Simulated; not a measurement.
# ZnSb4 (element-swapped structure): how the settings move a single-point run, part 2 of 2

Aim: see which settings change the result for ZnSb4 (element-swapped structure), by how much, and at what cost.

Reference level DFT PBE, plane waves, PAW, scalar-relativistic, no spin polarisation. Earlier steps stand in the parts before.

## Step 4: Changed: dispersion d3bjatm

input.yaml

```yaml
crystal:
  lattice:
    - [5.870317, 0.0, 0.0]
    - [0.0, 5.781204, 0.0]
    - [1.403875, 0.0, 8.416286]
  atoms:
    - { symbol: Zn, position: [0.0, 0.0, 0.0] }
    - { symbol: Zn, position: [0.0, 0.5, 0.5] }
    - { symbol: Sb, position: [0.259, 0.295, 0.75] }
    - { symbol: Sb, position: [0.741, 0.795, 0.75] }
    - { symbol: Sb, position: [0.741, 0.705, 0.25] }
    - { symbol: Sb, position: [0.259, 0.205, 0.25] }
    - { symbol: Sb, position: [0.398, 0.897, 0.403] }
    - { symbol: Sb, position: [0.602, 0.397, 0.097] }
    - { symbol: Sb, position: [0.602, 0.103, 0.597] }
    - { symbol: Sb, position: [0.398, 0.603, 0.903] }
  symmetry: { tolerance: 0.0003 }
kpoints:
  mp_grid: { grid: [3, 3, 2], shift: [0, 0, 0] }
magnetization:
  spin_polarized: false
scf:
  occupations: { method: fermi_dirac, width: 0.0207 }
hamiltonian:
  pseudopotentials: { kind: paw }
  xc: pbe
  dispersion: d3bjatm
basis:
  ecutwfc: 420
output:
  forces: true
  stress: true
  eigenvalues: true
```

Launch:

```sh
> dft run input.yaml --threads 1 --pin off --max-ram 2560MiB --backend cpu --events-out ev --progress --plain --runs-dir out
```

Output (excerpt; [...] marks lines left out):

```text
Warning: RAYON_NUM_THREADS=1 ignored (pool sized by the plan → 1); use --threads N
[...]
Pseudopotentials: kind: paw
Pseudopotential: Zn, paw, valence charge 12, recommended cutoff 420 eV (normal), Zn.paw
Pseudopotential: Sb, paw, valence charge 15, recommended cutoff 420 eV (normal), Sb.paw
Functional definition: PBE
[...]
Crystal: 10 atoms, lattice volume = 285.628 Å³
Basis set: ecut = 420 eV, 5567 PW (Γ), exchange–correlation on 80×80×120 points (8 copies of the dense FFT grid, shifted against one another)
Bands: 87, of which v1, the nominal top of the filled ones, is band 72 counted from 1 (71 counted from 0)
Symmetry: 4 space group operations
Space group: P21/c (ITA 14), of the structure as read, at distance tolerance 2.0e-3 Å
k-points: 8 of 18
[...]
SCF iter   1: F=—  HF=-58509.009159 eV  |F-HF|=—  |Δ(HF+E_count)|=         —  Δρ=1.86e-3  dr2=1.42e-2  ethr=1.77e-3  ⟨swp⟩=7.0  Hψ=2872  notcnv=0  defer=14
[...]
SCF converged after 8 iterations
Free energy (F): -58509.009946 eV
[...]
E sigma→0 (E₀):  -58509.009943 eV
Entropy (-TS):   -0.000006 eV (-0.001 meV/atom)
Fermi energy:    9.609787 eV
[...]
--- Forces (eV/Å), atoms counted from 1 ---
  atom   1  Zn    -0.00000000     0.00000000    -0.00000000
  atom   2  Zn     0.00000000     0.00000000     0.00000000
  atom   3  Sb    -5.97749443    -2.16482038    -0.42345837
  atom   4  Sb     5.97749443    -2.16482038     0.42345837
  atom   5  Sb     5.97749443     2.16482038     0.42345837
  atom   6  Sb    -5.97749443     2.16482038    -0.42345837
  atom   7  Sb    -3.67931659    -4.30196058     2.24085507
  atom   8  Sb     3.67931659    -4.30196058    -2.24085507
[...]
--- Stress (GPa, compression-positive) ---
       19.020349      -0.000000       3.128821
       -0.000000      20.033122      -0.000000
        3.128821      -0.000000      16.569593
  P = ⅓ Tr σ = 18.5410 GPa (185.410 kbar)
--- Band table (eV; the first three rows and the last of 8) ---
[...]
```

Run time: 12 s. Hardware: 1 thread of Intel Xeon Platinum 8375C at 2.90GHz (Ice Lake), shared host; peak memory 0.61 GiB.

The energy moves by -406.2 meV/atom, nearly all of it the dispersion term itself (-406.2 meV/atom); that offset belongs to the model and is no gain or loss of stability; the pressure goes from 20.9 to 18.5 GPa.

## Step 5: Changing settings: symmetry.detect false, dr2_threshold 1.0e-11, ecutrho_ratio 6, tolerance left out

input.yaml

```yaml
crystal:
  lattice:
    - [5.870317, 0.0, 0.0]
    - [0.0, 5.781204, 0.0]
    - [1.403875, 0.0, 8.416286]
  atoms:
    - { symbol: Zn, position: [0.0, 0.0, 0.0] }
    - { symbol: Zn, position: [0.0, 0.5, 0.5] }
    - { symbol: Sb, position: [0.259, 0.295, 0.75] }
    - { symbol: Sb, position: [0.741, 0.795, 0.75] }
    - { symbol: Sb, position: [0.741, 0.705, 0.25] }
    - { symbol: Sb, position: [0.259, 0.205, 0.25] }
    - { symbol: Sb, position: [0.398, 0.897, 0.403] }
    - { symbol: Sb, position: [0.602, 0.397, 0.097] }
    - { symbol: Sb, position: [0.602, 0.103, 0.597] }
    - { symbol: Sb, position: [0.398, 0.603, 0.903] }
  symmetry: { detect: false }
kpoints:
  mp_grid: { grid: [3, 3, 2], shift: [0, 0, 0] }
magnetization:
  spin_polarized: false
scf:
  occupations: { method: fermi_dirac, width: 0.0207 }
  convergence: { dr2_threshold: 1.0e-11 }
hamiltonian:
  pseudopotentials: { kind: paw }
  xc: pbe
basis:
  ecutwfc: 420
  ecutrho_ratio: 6
output:
  forces: true
  stress: true
  eigenvalues: true
```

Launch:

```sh
> dft run input.yaml --threads 1 --pin off --max-ram 2560MiB --backend cpu --events-out ev --progress --plain --runs-dir out
```

Output (excerpt; [...] marks lines left out):

```text
Warning: RAYON_NUM_THREADS=1 ignored (pool sized by the plan → 1); use --threads N
[...]
[... 4 set-up lines as earlier in the session ...]
[...]
Crystal: 10 atoms, lattice volume = 285.628 Å³
Basis set: ecut = 420 eV, 5567 PW (Γ), exchange–correlation on 100×96×144 points (8 copies of the dense FFT grid, shifted against one another)
Bands: 87, of which v1, the nominal top of the filled ones, is band 72 counted from 1 (71 counted from 0)
Symmetry: 1 space group operations
k-points: 10 of 18 (time reversal used)
[...]
SCF iter   1: F=—  HF=-58504.946731 eV  |F-HF|=—  |Δ(HF+E_count)|=         —  Δρ=1.86e-3  dr2=1.42e-2  ethr=1.77e-3  ⟨swp⟩=7.0  Hψ=3593  notcnv=0  defer=16
[...]
SCF iter  13: F=-58504.947532 eV  HF=-58504.947532 eV  |F-HF|=7.28e-12  |Δ(HF+E_count)|=  1.46e-11  Δρ=2.92e-8  dr2=2.24e-12  ethr=1.00e-12  ⟨swp⟩=12.1  Hψ=3963  notcnv=0
[...]
SCF converged after 13 iterations
Free energy (F): -58504.947532 eV
[...]
E sigma→0 (E₀):  -58504.947529 eV
Entropy (-TS):   -0.000006 eV (-0.001 meV/atom)
Fermi energy:    9.609787 eV
[...]
--- Forces (eV/Å), atoms counted from 1 ---
  atom   1  Zn    -0.00000000    -0.00000000    -0.00000000
  atom   2  Zn    -0.00000000     0.00000000     0.00000000
  atom   3  Sb    -5.96170108    -2.17425363    -0.42172748
  atom   4  Sb     5.96170107    -2.17425361     0.42172751
  atom   5  Sb     5.96170108     2.17425363     0.42172748
  atom   6  Sb    -5.96170107     2.17425361    -0.42172751
  atom   7  Sb    -3.66507058    -4.28764431     2.24027755
  atom   8  Sb     3.66507057    -4.28764430    -2.24027754
[...]
--- Stress (GPa, compression-positive) ---
       21.372693      -0.000000       3.081618
       -0.000000      22.370629       0.000000
        3.081618       0.000000      18.879720
  P = ⅓ Tr σ = 20.8743 GPa (208.743 kbar)
--- Band table (eV; the first three rows and the last of 10) ---
[...]
```

Run time: 35 s. Hardware: 1 thread of Intel Xeon Platinum 8375C at 2.90GHz (Ice Lake), shared host; peak memory 0.65 GiB.

Changing the use of symmetry, convergence setting and numerical grids hardly moves the energy: 0.0 meV/atom. Cost: 13 SCF cycles against 8, 35 s against 14 s.

## Step 6: Variant: starting moments, spin_polarized true, dispersion d3bjatm

input.yaml

```yaml
crystal:
  lattice:
    - [5.870317, 0.0, 0.0]
    - [0.0, 5.781204, 0.0]
    - [1.403875, 0.0, 8.416286]
  atoms:
    - { symbol: Zn, position: [0.0, 0.0, 0.0], spin: 2.0 }
    - { symbol: Zn, position: [0.0, 0.5, 0.5], spin: 1.0 }
    - { symbol: Sb, position: [0.259, 0.295, 0.75], spin: 1.0 }
    - { symbol: Sb, position: [0.741, 0.795, 0.75], spin: 3.0 }
    - { symbol: Sb, position: [0.741, 0.705, 0.25], spin: 3.0 }
    - { symbol: Sb, position: [0.259, 0.205, 0.25], spin: 1.0 }
    - { symbol: Sb, position: [0.398, 0.897, 0.403], spin: 1.0 }
    - { symbol: Sb, position: [0.602, 0.397, 0.097], spin: 2.0 }
    - { symbol: Sb, position: [0.602, 0.103, 0.597], spin: 3.0 }
    - { symbol: Sb, position: [0.398, 0.603, 0.903], spin: 1.0 }
  symmetry: { tolerance: 0.0003 }
kpoints:
  mp_grid: { grid: [3, 3, 2], shift: [0, 0, 0] }
magnetization:
  spin_polarized: true
scf:
  occupations: { method: fermi_dirac, width: 0.0207 }
hamiltonian:
  pseudopotentials: { kind: paw }
  xc: pbe
  dispersion: d3bjatm
basis:
  ecutwfc: 420
output:
  forces: true
  stress: true
  eigenvalues: true
  write_density: true
  write_potential: true
  elf: true
  volumetric_format: npy
```

Launch:

```sh
> dft run input.yaml --threads 1 --pin off --max-ram 2560MiB --backend cpu --events-out ev --progress --plain --runs-dir out
```

Output (excerpt; [...] marks lines left out):

```text
Warning: RAYON_NUM_THREADS=1 ignored (pool sized by the plan → 1); use --threads N
[...]
[... 4 set-up lines as earlier in the session ...]
[...]
Crystal: 10 atoms, lattice volume = 285.628 Å³
Basis set: ecut = 420 eV, 5567 PW (Γ), exchange–correlation on 80×80×120 points (8 copies of the dense FFT grid, shifted against one another)
Bands: 98, of which v1, the nominal top of the filled ones, is band 72 counted from 1 (71 counted from 0)
[... 1 set-up line as earlier in the session ...]
Space group: P1 (ITA 1), of the structure as read, at distance tolerance 2.0e-3 Å
Magnetic group: BNS 1.1 (UNI 1), of the structure as read, at distance tolerance 2.0e-3 Å
k-points: 10 of 18 (time reversal used)
[...]
Starting moments: Σ|m| = 18 μB on 10 of 10 sites
[...]
WARN: the starting moments were not kept: the SCF closed with an absolute magnetisation of 3.2e-5 μB, where they sum to 18 μB in size (10 sites). That is at most 0.1 of that sum. Measured as dr2_m measures the in/out step, that magnetisation stands 2.4e-11 eV from none, at or under the [...]
SCF converged after 14 iterations
Magnetization: -0.0000 μB (72.0000 up, 72.0000 down)
Absolute magnetization: 0.0000 μB (∫|ρ↑−ρ↓|, with the PAW one-centre terms)
Spin contamination: 0.0000 ħ² per cell (⟨S²⟩ above its minimum at these occupations)
[...]
Free energy (F): -58509.009946 eV
[...]
E sigma→0 (E₀):  -58509.009943 eV
Entropy (-TS):   -0.000006 eV (-0.001 meV/atom)
Fermi energy:    9.609786 eV
[...]
--- Forces (eV/Å), atoms counted from 1 ---
  atom   1  Zn    -0.00000092    -0.00000052     0.00000032
  atom   2  Zn    -0.00000104     0.00000035    -0.00000010
  atom   3  Sb    -5.97748832    -2.16481390    -0.42345408
  atom   4  Sb     5.97748955    -2.16481349     0.42345972
  atom   5  Sb     5.97748945     2.16481429     0.42345455
  atom   6  Sb    -5.97748898     2.16481300    -0.42345918
  atom   7  Sb    -3.67932334    -4.30195753     2.24084186
  atom   8  Sb     3.67932225    -4.30195680    -2.24084242
[...]
--- Stress (GPa, compression-positive) ---
       19.020363      -0.000004       3.128834
       -0.000004      20.033120       0.000002
        3.128834       0.000002      16.569557
  P = ⅓ Tr σ = 18.5410 GPa (185.410 kbar)
--- Band table (eV; the first three rows and the last of 20) ---
[...]
```

It took 1.9 min on 1 thread of Intel Xeon Platinum 8375C at 2.90GHz (Ice Lake), shared host; peak memory 0.84 GiB.

The energy moves by -406.2 meV/atom, nearly all of it the dispersion term itself (-406.2 meV/atom); that offset belongs to the model and is no gain or loss of stability; the pressure goes from 20.9 to 18.5 GPa.

## Step 7: Side by side

This closing draws on all 2 parts.

| run | ending | energy change | pressure (GPa) | gap (eV) | force (eV/Å) | cycles | time |
| --- | --- | --- | --- | --- | --- | --- | --- |
| reference | converged | 0 | 20.9 | 0.40 | 6.36 | 8 | 14 s |
| 1: mp_grid.shift [0.5, 0.5, 0.5] | converged | -1.8 meV/atom | 20.9 | 0.65 | 6.40 | 8 | 8.5 s |
| 2: dispersion d3bjatm | converged | -406.2 meV/atom (offset of the dispersion model) | 18.5 | 0.40 | 6.37 | 8 | 12 s |
| 3: symmetry.detect false, dr2_threshold 1.0e-11, ecutrho_ratio 6, tolerance left out | converged | 0.0 meV/atom | 20.9 | 0.40 | 6.36 | 13 | 35 s |
| 4: starting moments, spin_polarized true, dispersion d3bjatm | converged | -406.2 meV/atom (offset of the dispersion model) | 18.5 | 0.40 | 6.37 | 14 | 1.9 min |

Times don't compare one to one where runs were asked for different outputs or read a saved state (see the inputs); cycles may leave out searches for a lower state.

Residual by cycle in the longest SCF loop of each run; runs are numbered as in the table. The quantity is the density residual dr2, in eV.

| cycle | reference | run 1 | run 2 | run 3 | run 4 |
| --- | --- | --- | --- | --- | --- |
| 1 | 0.0142 | 0.0159 | 0.0142 | 0.0142 | 2.34 |
| 2 | 0.00425 | 0.00433 | 0.00425 | 0.00425 | 1.36 |
| 3 | 0.0011 | 0.00101 | 0.0011 | 0.0011 | 0.112 |
| 5 | 2.2e-5 | 2.4e-5 | 2.2e-5 | 2.2e-5 | 0.00265 |
| 6 | 1.9e-6 | 1.6e-6 | 1.9e-6 | 1.9e-6 | 0.00109 |
| 7 | 3.8e-7 | 3.3e-7 | 3.8e-7 | 3.9e-7 | 5.8e-4 |
| 8 | 1.6e-8 | 1.5e-8 | 1.6e-8 | 1.5e-8 | 7.0e-5 |
| 9 | - | - | - | 2.4e-9 | 3.7e-5 |
| 10 | - | - | - | 1.7e-9 | 5.1e-5 |
| 12 | - | - | - | 1.4e-11 | 5.8e-8 |
| 13 | - | - | - | 2.2e-12 | 9.5e-9 |
| 14 | - | - | - | - | 1.1e-9 |

Of the converged runs whose energies compare with the reference's, «mp_grid.shift [0.5, 0.5, 0.5]» moves the energy most (-1.8 meV/atom). The pressure spans 18.5 to 20.9 GPa over the reference and the converged variants. The gap spans 0.40 to 0.65 eV over the reference and the converged variants (gaps read on unlike meshes, which can miss the band edges). The structure is not at rest: the sound run finds 21 GPa, so these are no properties of the relaxed crystal. 

The reference is no final answer either: the structure is made up and not relaxed.
